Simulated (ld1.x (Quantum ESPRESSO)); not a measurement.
# Pseudopotential generation for gallium: ultrasoft, PBE

Task: generate the file, and judge it by its errors in other configurations, its logarithmic derivatives, its ghosts and its cutoff.

The numbers are computed with ld1.x (Quantum ESPRESSO) 7.5 (PBE, scalar-relativistic, spin-unpolarised reference atom).

## (1) The design

Typed settings, in words:

```
element                 : gallium (Ga, Z = 31)
type                    : ultrasoft
frozen core             : [Ne]
valence charge          : 21
reference configuration : 3s2 3p6 3d10 4s2 4p1
partial waves           : 3s (bound): rcut 1.00, rcutus 1.30 bohr; 4s (bound): rcut 1.00, rcutus 1.30 bohr; 3p (bound): rcut 0.95, rcutus 1.10 bohr; 4p (bound): rcut 0.95, rcutus 1.10 bohr; 3d (bound): rcut 0.85, rcutus 1.00 bohr; 3d channel at -0.5 Ry: rcut 0.85, rcutus 1.00 bohr
local potential         : all-electron potential smoothed inside 1.15 bohr (lloc = -1)
core correction         : a·sin(br)/r model core, default radius (core density twice the valence density)
augmentation charge     : built from norm-conserving waves at rcut, not smoothed further
```

## (2) The generation run

Ga.in reads:

```
 &input
   title='Ga', zed=31., rel=1, dft='PBE', iswitch=3,
   config='[Ar] 3d10 4s2 4p1',
   nld=3, rlderiv=1.40, eminld=-13.0, emaxld=5.0, deld=0.04
 /
 &inputp
   pseudotype=3, tm=.true., lloc=-1, rcloc=1.15,
   nlcc=.true.,
   file_pseudopw='Ga.UPF', file_wfcaegen='ae.wfc', file_wfcncgen='nc.wfc', file_beta='beta', file_chi='chi', file_wfcusgen='us.wfc'
 /
6
3S  1  0   2.00   0.00  1.00  1.30  0.0
4S  2  0   2.00   0.00  1.00  1.30  0.0
3P  2  1   6.00   0.00  0.95  1.10  0.0
4P  3  1   1.00   0.00  0.95  1.10  0.0
3D  3  2  10.00   0.00  0.85  1.00  0.0
3D  3  2   0.00  -0.50  0.85  1.00  0.0
 &test
   configts(1)='3s2 3p6 3d10 4s2 4p1'
 /
```

Started as:

```bash
$ ld1.x < Ga.in > Ga.out
```

What the program wrote to Ga.out (without the banner and most projector matrices):

```text
     Program LD1 v.7.5
     --------------------------- All-electron run ----------------------------

     Ga
     scalar relativistic calculation

     atomic number is 31.00
     dft =PBE   lsd =0 sic =0 latt =0  beta=0.20 tr2=1.0E-14
     Exchange-correlation= PBE
                           (   1   4   3   4   0   0   0)
     mesh =1205 r(mesh) = 101.09016 a.u. xmin = -7.00 dx = 0.01250
     1 Ry =  13.60569312 eV, c = 137.03599908

     n l     nl                  e(Ry)          e(Ha)          e(eV)
     1 0     1S 1( 2.00)      -751.8885      -375.9443    -10229.9645
     2 0     2S 1( 2.00)       -92.7792       -46.3896     -1262.3250
     2 1     2P 1( 6.00)       -80.7630       -40.3815     -1098.8366
     3 0     3S 1( 2.00)       -10.8870        -5.4435      -148.1258
     3 1     3P 1( 6.00)        -7.2660        -3.6330       -98.8592
     3 2     3D 1(10.00)        -1.4078        -0.7039       -19.1544
     4 0     4S 1( 2.00)        -0.6577        -0.3288        -8.9483
     4 1     4P 1( 1.00)        -0.1896        -0.0948        -2.5791

     final scf error:  1.8E-15 reached in  28 iterations

     Etot =   -3887.879138 Ry,   -1943.939569 Ha,  -52897.290452 eV

     Ekin =    3953.977613 Ry,    1976.988806 Ha,   53796.606016 eV
     Encl =   -9369.232565 Ry,   -4684.616282 Ha, -127474.903072 eV
     Eh   =    1678.315257 Ry,     839.157629 Ha,   22834.642352 eV
     Exc  =    -150.939443 Ry,     -75.469722 Ha,   -2053.635748 eV

     normalization and overlap integrals

     s(1S/1S) =  1.000000  <r> =   0.0486  <r2> =    0.0032  r(max) =   0.0319
     s(2S/2S) =  1.000000  <r> =   0.2178  <r2> =    0.0560  r(max) =   0.1833
     s(2P/2P) =  1.000000  <r> =   0.1907  <r2> =    0.0446  r(max) =   0.1464
     s(3S/3S) =  1.000000  <r> =   0.6518  <r2> =    0.4906  r(max) =   0.5647
     s(3P/3P) =  1.000000  <r> =   0.6791  <r2> =    0.5442  r(max) =   0.5647
     s(3D/3D) =  1.000000  <r> =   0.8106  <r2> =    0.8629  r(max) =   0.5305
     s(4S/4S) =  1.000000  <r> =   2.3423  <r2> =    6.3902  r(max) =   1.8984
     s(4P/4P) =  1.000000  <r> =   3.4262  <r2> =   14.2371  r(max) =   2.5307

     ------------------------ End of All-electron run ------------------------

     --------------------- Generating US pseudopotential ---------------------

      Generating local potential from pseudized AE potential:
      Matching radius rcloc =   1.1500

      Local pseudo, rcloc= 1.151 Estimated cut-off energy=    18.67 Ry

      Computing core charge for nlcc:

       r > 0.29 : true rho core
       r < 0.29 : rho core = a sin(br)/r    a=  96.81  b=   8.80

      Integrated core pseudo-charge :   4.53

      Wfc   3S  rcut= 0.991  Using Troullier-Martins method
      Wfc-us  3S rcutus= 1.305  Estimated cut-off energy=    33.23 Ry

      Wfc   4S  rcut= 0.991  Using Troullier-Martins method
      Wfc-us  4S rcutus= 1.305  Estimated cut-off energy=    68.68 Ry

      Wfc   3P  rcut= 0.943  Using Troullier-Martins method
      Wfc-us  3P rcutus= 1.095  Estimated cut-off energy=    70.03 Ry

      Wfc   4P  rcut= 0.943  Using Troullier-Martins method
      Wfc-us  4P rcutus= 1.095  Estimated cut-off energy=   130.20 Ry

      Wfc   3D  rcut= 0.853  Using Troullier-Martins method
      Wfc-us  3D rcutus= 0.991  Estimated cut-off energy=   117.57 Ry

      Wfc   3D  rcut= 0.853  Using Troullier-Martins method
      Wfc-us  3D rcutus= 0.991  Estimated cut-off energy=   123.29 Ry

       Warning: n=1, l=0 expected 0 nodes, found 1
       Setting wfc to zero for this iteration
       (This warning will only be printed once per wavefunction)

     ------------------- End of pseudopotential generation -------------------

     [... the all-electron block is printed once more ...]


     Computing logarithmic derivative in   1.39764

       Warning: n=3, l=2 expected 0 nodes, found 1
       Setting wfc to zero for this iteration
       (This warning will only be printed once per wavefunction)

     Computing logarithmic derivative in   1.39764
     Computing the partial wave expansion
     R is outside the sphere for l=    0 j= 0.00
     R is outside the sphere for l=    0 j= 0.00
     R is outside the sphere for l=    1 j= 0.00
     R is outside the sphere for l=    1 j= 0.00
     R is outside the sphere for l=    2 j= 0.00
     R is outside the sphere for l=    2 j= 0.00

     ---------------------- Testing the pseudopotential ----------------------

     Ga
     scalar relativistic calculation

     atomic number is 31.00   valence charge is 21.00
     dft =PBE   lsd =0 sic =0 latt =0  beta=0.20 tr2=1.0E-14
     mesh =1205 r(mesh) = 101.09016 xmin = -7.00 dx = 0.01250

     n l     nl             e AE (Ry)        e PS (Ry)    De AE-PS (Ry)
     1 0     3S   1( 2.00)      -10.88704      -11.13853        0.25149  !
     2 1     3P   1( 6.00)       -7.26602       -7.49144        0.22543  !
     3 2     3D   1(10.00)       -1.40782       -1.62755        0.21972  !
     2 0     4S   1( 2.00)       -0.65769       -0.55227       -0.10542  !
     3 1     4P   1( 1.00)       -0.18956       -0.20183        0.01227  !

     eps = 6.1E-15  iter = 19

     Etot =   -3887.879138 Ry,   -1943.939569 Ha,  -52897.290452 eV
     Etotps =  -538.781194 Ry,    -269.390597 Ha,   -7330.491588 eV

     Ekin =     158.311797 Ry,      79.155898 Ha,    2153.941726 eV
     Encl =   -1080.966700 Ry,    -540.483350 Ha,  -14707.301198 eV
     Ehrt =     445.259993 Ry,     222.629997 Ha,    6058.070830 eV
     Ecxc =     -70.440345 Ry,     -35.220172 Ha,    -958.389717 eV
     (Ecc =     -21.464177 Ry,     -10.732089 Ha,    -292.035011 eV)
     Epseu=       9.054061 Ry,       4.527030 Ha,     123.186772 eV

     ---------------------- End of pseudopotential test ----------------------
```

It took 5.1 s on 1 thread, shared host. This counts the later configuration tests of the new file too.

Partial waves on a coarse radial grid (AE all-electron, PS pseudo):

| r (bohr) | 3d AE | 3d PS | 4s AE | 4s PS |
| --- | --- | --- | --- | --- |
| 0.065 | 0.0541 | 0.0034 | -0.0095 | 0.2408 |
| 0.130 | 0.2441 | 0.0261 | -0.1845 | 0.4634 |
| 0.195 | 0.4892 | 0.0827 | -0.1446 | 0.6513 |
| 0.260 | 0.7156 | 0.1793 | 0.0021 | 0.7915 |
| 0.325 | 0.8904 | 0.3119 | 0.1527 | 0.8759 |
| 0.390 | 1.0077 | 0.4675 | 0.2591 | 0.9014 |
| 0.455 | 1.0729 | 0.6272 | 0.3093 | 0.8704 |
| 0.520 | 1.0962 | 0.7707 | 0.3091 | 0.7901 |
| 0.585 | 1.0887 | 0.8808 | 0.2703 | 0.6709 |
| 0.650 | 1.0600 | 0.9473 | 0.2052 | 0.5254 |
| 0.715 | 1.0177 | 0.9691 | 0.1243 | 0.3670 |
| 0.780 | 0.9672 | 0.9529 | 0.0357 | 0.2076 |
| 0.845 | 0.9126 | 0.9110 | -0.0548 | 0.0569 |
| 0.910 | 0.8565 | 0.8568 | -0.1432 | -0.0781 |
| 0.975 | 0.8006 | 0.8006 | -0.2269 | -0.1943 |
| 1.040 | 0.7462 | 0.7462 | -0.3043 | -0.2912 |
| 1.105 | 0.6939 | 0.6939 | -0.3745 | -0.3709 |
| 1.170 | 0.6442 | 0.6442 | -0.4372 | -0.4368 |
| 1.235 | 0.5973 | 0.5973 | -0.4923 | -0.4924 |
| 1.300 | 0.5532 | 0.5532 | -0.5401 | -0.5401 |
| 1.365 | 0.5121 | 0.5121 | -0.5809 | -0.5809 |
| 1.430 | 0.4738 | 0.4738 | -0.6152 | -0.6152 |
| 1.495 | 0.4382 | 0.4382 | -0.6435 | -0.6435 |
| 1.560 | 0.4051 | 0.4051 | -0.6661 | -0.6661 |
| 1.625 | 0.3745 | 0.3745 | -0.6837 | -0.6837 |
| 1.690 | 0.3462 | 0.3462 | -0.6967 | -0.6967 |

(Part 1 of 2 ends here.)
